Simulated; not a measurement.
# HF/3-21G run of HCl (SMILES Cl)

Aim: the electronic atomisation energy of HCl at HF/3-21G, from 3 runs. 

The calculation is run with an electronic-structure code.

56 further runs of the same task are left out: 2 that didn't finish, 54 set aside as unsound or not needed.

## 1. The system as given

HCl: 2 atoms, total charge 0, spin state singlet. SMILES: `Cl`. The coordinates come from a PBE0-D4/def2-TZVP relaxation.

Bond lengths: Cl1–H2 1.279 Å.

## 2. A single-point energy at HF/3-21G

Input file job.yaml:

```yaml
crystal:
  periodic: [false, false, false]
  atoms:
    - {symbol: Cl, position_ang: [0.546000, -0.178500, 0.280800]}
    - {symbol: H, position_ang: [-0.546000, 0.178500, -0.280800]}
basis:
  gaussian: {orbitals: 3-21G.json}
hamiltonian: {xc: hf}
accuracy: high
```

The basis set 3-21G is read from a file made from the Basis Set Exchange's data (not shown).

On the command line:

```
$ dft run job.yaml --threads 1 --pin off --max-ram 2610MiB --events-out events.jsonl --progress --plain --runs-dir runs
```

Standard output:

```text
Warning: RAYON_NUM_THREADS=1 ignored (pool sized by the plan → 1); use --threads N
Functional definition: HF
  name "HF"
  exchange = exact_x
  correlation = 0
258 factors; integrals over basis functions are off by at most 4.2e-9 eV
mean field evaluation 1: about -12458.7891 eV, gradient 1.1e1 eV
mean field evaluation 2: about -12458.7885 eV, gradient 1.1e1 eV
mean field evaluation 4: about -12459.2581 eV, gradient 5.1e-1 eV
mean field evaluation 8: about -12459.2587 eV, gradient 3.2e-7 eV
mean field -12459.25868697 eV, -457.8693115574 hartree, gradient 5.6e-9 eV, S^2 0.000000; 0 other end points of the search recorded, 0 dependent functions left out
reference -12459.25868697 eV, -457.8693115574 hartree; 9, 9 occupied and 6, 6 virtual orbitals, 258 factors
Total energy: -12459.25868697 eV, -457.8693115574 hartree
```

Wall time 0.08 s (1 thread of Arm Neoverse V2, shared host).

## 3. The Cl atom

Input file run.yaml:

```yaml
crystal:
  periodic: [false, false, false]
  atoms:
    - symbol: Cl
      position_ang: [0.000000, 0.000000, 0.000000]
basis:
  gaussian:
    orbitals: 3-21G.json
magnetization:
  spin_polarized: true
  initial_magnetization: 1
accuracy: high
hamiltonian:
  xc: hf
```

The basis set 3-21G is read from a file made from the Basis Set Exchange's data (not shown).

Run the same way, it converges to -457.27655 Eh (log not shown).

## 4. The H atom

Input file input.yaml:

```yaml
basis:
  gaussian:
    orbitals: 3-21G.json
crystal:
  periodic: [false, false, false]
  atoms:
    - {symbol: H, position_ang: [0.000000, 0.000000, 0.000000]}
magnetization:
  spin_polarized: true
  initial_magnetization: 1
hamiltonian:
  xc: hf
accuracy: high
```

The basis set 3-21G is read from a file made from the Basis Set Exchange's data (not shown).

Run the same way, it converges to -0.49620 Eh (log not shown).

## 5. What came out

Level: HF/3-21G.

| quantity | value |
| --- | --- |
| molecule: total energy | -457.86931 Eh |
| Cl atom: total energy | -457.27655 Eh |
| Cl atom: ⟨S²⟩ | 0.750 |
| H atom: total energy | -0.49620 Eh |
| H atom: ⟨S²⟩ | 0.750 |
| electronic atomisation energy | 2.628 eV |

In words: Taking the molecule apart into free atoms costs 2.63 eV (254 kJ/mol), before zero-point energy and without spin-orbit coupling. Hartree–Fock lacks the correlation of the bonding pairs, which as a rule makes this value much too low; in minimal bases other errors can mask that. The basis has no polarisation functions, which makes bonds too weak.
